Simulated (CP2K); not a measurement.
# PM6 run of CH2GeN (SMILES N#[C][GeH2])

Aim: the vertical electron affinity of CH2GeN at PM6, from 2 runs. 

Program for the calculation: CP2K 2026.2.

2 further runs of the same task are left out: 1 that didn't finish, 1 set aside as unsound or not needed. Runs told in other sessions of the task aren't counted.

## 1. Starting point

The species is CH2GeN (5 atoms), meant as a doublet with charge 0. As SMILES, `N#[C][GeH2]`. The shape is that of a PBE0-D4/def2-TZVP optimisation.

Bond lengths: N1–C2 1.154 Å, C2–Ge3 1.912 Å, Ge3–H4 1.534 Å, Ge3–H5 1.534 Å. Angles: N1–C2–Ge3 175.5°, C2–Ge3–H4 108.2°, C2–Ge3–H5 108.2°, H4–Ge3–H5 114.7°.

## 2. The energy at PM6

run.inp reads:

```
&GLOBAL
  PROJECT_NAME run
  RUN_TYPE ENERGY
  PRINT_LEVEL MEDIUM
&END GLOBAL
&FORCE_EVAL
  METHOD Quickstep
  &DFT
    MULTIPLICITY 2
    SPIN_POLARIZED T
    &QS
      METHOD PM6
      EPS_DEFAULT 1.0E-10
      &SE
        &COULOMB
          CUTOFF [angstrom] 50
          RC_RANGE [angstrom] 0
        &END COULOMB
        &EXCHANGE
          CUTOFF [angstrom] 50
          RC_RANGE [angstrom] 0
        &END EXCHANGE
      &END SE
    &END QS
    # cluster boundary conditions
    &POISSON
      PERIODIC NONE
      POISSON_SOLVER ANALYTIC
    &END POISSON
    # self-consistent field
    &SCF
      SCF_GUESS ATOMIC
      EPS_SCF 1.0E-06
      MAX_SCF 40
      &OT
        MINIMIZER DIIS
        PRECONDITIONER FULL_SINGLE_INVERSE
      &END OT
      &OUTER_SCF
        EPS_SCF 1.0E-06
        MAX_SCF 5
      &END OUTER_SCF
    &END SCF
    &PRINT
      &MOMENTS
        PERIODIC F
        REFERENCE COM
        MAX_MOMENT 1
      &END MOMENTS
      &MO_CUBES
        NLUMO 3
        NHOMO -1
        WRITE_CUBE F
      &END MO_CUBES
      &HIRSHFELD OFF
      &END HIRSHFELD
    &END PRINT
  &END DFT
  &SUBSYS
    # vacuum box
    &CELL
      ABC 13.2 12.8 12
      PERIODIC NONE
    &END CELL
    &COORD
      N      1.590700    -1.029300     1.293200
      C      0.838400    -0.535900     0.570400
      Ge    -0.315900     0.241400    -0.740100
      H     -1.658900    -0.498000    -0.695900
      H     -0.404300     1.748400    -0.468900
    &END COORD
    &TOPOLOGY
      &CENTER_COORDINATES
      &END CENTER_COORDINATES
    &END TOPOLOGY
  &END SUBSYS
&END FORCE_EVAL
```

Command:

```console
$ OMP_NUM_THREADS=1 cp2k.psmp -i run.inp > run.out 2>&1
```

The program printed:

```text
CP2K| version string:                                       CP2K version 2026.2
[...]
 GLOBAL| Method name                                                        CP2K
[...]
 GLOBAL| Run type                                                         ENERGY
[...]
                             - Atoms:                                          5
[...]
                             - Spherical basis functions:                     14
[...]
 Number of electrons:                                                          8
[...]
     1 OT DIIS     0.80E-01    0.0     0.21253043       -12.3986088906 -1.24E+01
[...]
    15 OT DIIS     0.80E-01    0.0     0.00000082       -14.9584231902 -4.25E-10
  *** SCF run converged in    15 steps ***
  Core-core repulsion energy [eV]:                            516.59710724743672
  Core Hamiltonian energy [eV]:                              -635.23794814148255
  Two-electron integral energy [eV]:                         -576.79710884812005
  Electronic energy [eV]:                                    -923.63650256554263
  Total energy [eV]:                                         -407.03939531810590
  Atomic reference energy [eV]:                               410.02997385922527
  Heat of formation [kcal/mol]:                                68.96438495656892
[...]
 SE_DIPOLE| Moment [Debye]          2.86229983      -1.77867663       1.77690233
 SE_DIPOLE| Derivative [a.u.]       0.00000000       0.00000000       0.00000000
 *** WARNING in qs_scf_post_se.F:140 :: Printing of MO cube files not ***
 *** implemented for Semi-Empirical method.                           ***
 ENERGY| Total FORCE_EVAL ( QS ) energy [hartree]            -14.958423190227940
[...]
```

Wall time 2 s (1 thread of AMD EPYC 7B13 (Zen 3), shared host); peak memory 0.18 GiB.

## 3. The singlet anion at the same level

run.inp reads:

```
&FORCE_EVAL
 METHOD QS
 &DFT
  CHARGE -1
  &QS
   METHOD PM6
   EPS_DEFAULT 1.0E-10
   &SE
    &COULOMB
     CUTOFF [angstrom] 50
     RC_RANGE [angstrom] 0
    &END
    &EXCHANGE
     CUTOFF [angstrom] 50
     RC_RANGE [angstrom] 0
    &END
   &END
  &END
  &POISSON
   PERIODIC NONE
   POISSON_SOLVER ANALYTIC
  &END
  &SCF
   SCF_GUESS ATOMIC
   EPS_SCF 1.0E-06
   MAX_SCF 40
   &OT
    MINIMIZER DIIS
    PRECONDITIONER FULL_SINGLE_INVERSE
   &END
   &OUTER_SCF
    EPS_SCF 1.0E-06
    MAX_SCF 5
   &END
  &END
  &PRINT
   &MOMENTS
    PERIODIC F
    REFERENCE COM
    MAX_MOMENT 1
   &END
   &MO_CUBES
    NLUMO 3
    NHOMO -1
    WRITE_CUBE F
   &END
   &HIRSHFELD OFF
   &END
  &END
 &END
 &SUBSYS
  &CELL
   ABC 13.2 12.8 12
   PERIODIC NONE
  &END
  &COORD
   N      1.590700    -1.029300     1.293200
   C      0.838400    -0.535900     0.570400
   Ge    -0.315900     0.241400    -0.740100
   H     -1.658900    -0.498000    -0.695900
   H     -0.404300     1.748400    -0.468900
  &END
  &TOPOLOGY
   &CENTER_COORDINATES
   &END
  &END
 &END
&END
&GLOBAL
 PROJECT_NAME run
 RUN_TYPE ENERGY
 PRINT_LEVEL MEDIUM
&END
```

Command:

```console
$ OMP_NUM_THREADS=1 cp2k.psmp run.inp > run.out
```

The program printed:

```text
CP2K| version string:                                       CP2K version 2026.2
[...]
 GLOBAL| Method name                                                        CP2K
[...]
 GLOBAL| Run type                                                         ENERGY
[...]
                             - Atoms:                                          5
[...]
                             - Spherical basis functions:                     14
[...]
 Number of electrons:                                                         16
[...]
     1 OT DIIS     0.80E-01    0.0     0.39549313       -12.4789402219 -1.25E+01
[...]
     5 OT DIIS     0.80E-01    0.0     0.00000056       -15.0643214524 -3.54E-11
  *** SCF run converged in     5 steps ***
  Core-core repulsion energy [eV]:                            516.59710724743672
  Core Hamiltonian energy [eV]:                              -664.21218353409097
  Two-electron integral energy [eV]:                         -524.61191458727239
  Electronic energy [eV]:                                    -926.51814082772717
  Total energy [eV]:                                         -409.92103358029044
  Atomic reference energy [eV]:                               410.02997385922527
  Heat of formation [kcal/mol]:                                 2.51222271223938
[...]
 SE_DIPOLE| Moment [Debye]          2.86284574      -1.51719939      -0.81195003
 SE_DIPOLE| Derivative [a.u.]       0.00000000       0.00000000       0.00000000
 *** WARNING in qs_scf_post_se.F:140 :: Printing of MO cube files not ***
 *** implemented for Semi-Empirical method.                           ***
 ENERGY| Total FORCE_EVAL ( QS ) energy [hartree]            -15.064321452417580
[...]
```

Run time: 1.4 s. Hardware: 1 thread of AMD EPYC 7B13 (Zen 3), shared host; peak memory 0.19 GiB.

## 4. Summary of results

Level: PM6.

| quantity | value |
| --- | --- |
| doublet CH2GeN: total energy | -14.95842 Eh |
| doublet CH2GeN: dipole moment | 3.81 D |
| doublet CH2GeN: heat of formation | 69.0 kcal/mol |
| singlet anion: total energy | -15.06432 Eh |
| singlet anion: heat of formation | 2.5 kcal/mol |
| vertical electron affinity (to the singlet anion) | 2.882 eV |

What this shows: At fixed nuclei the extra electron is bound by 2.88 eV (66 kcal/mol). 
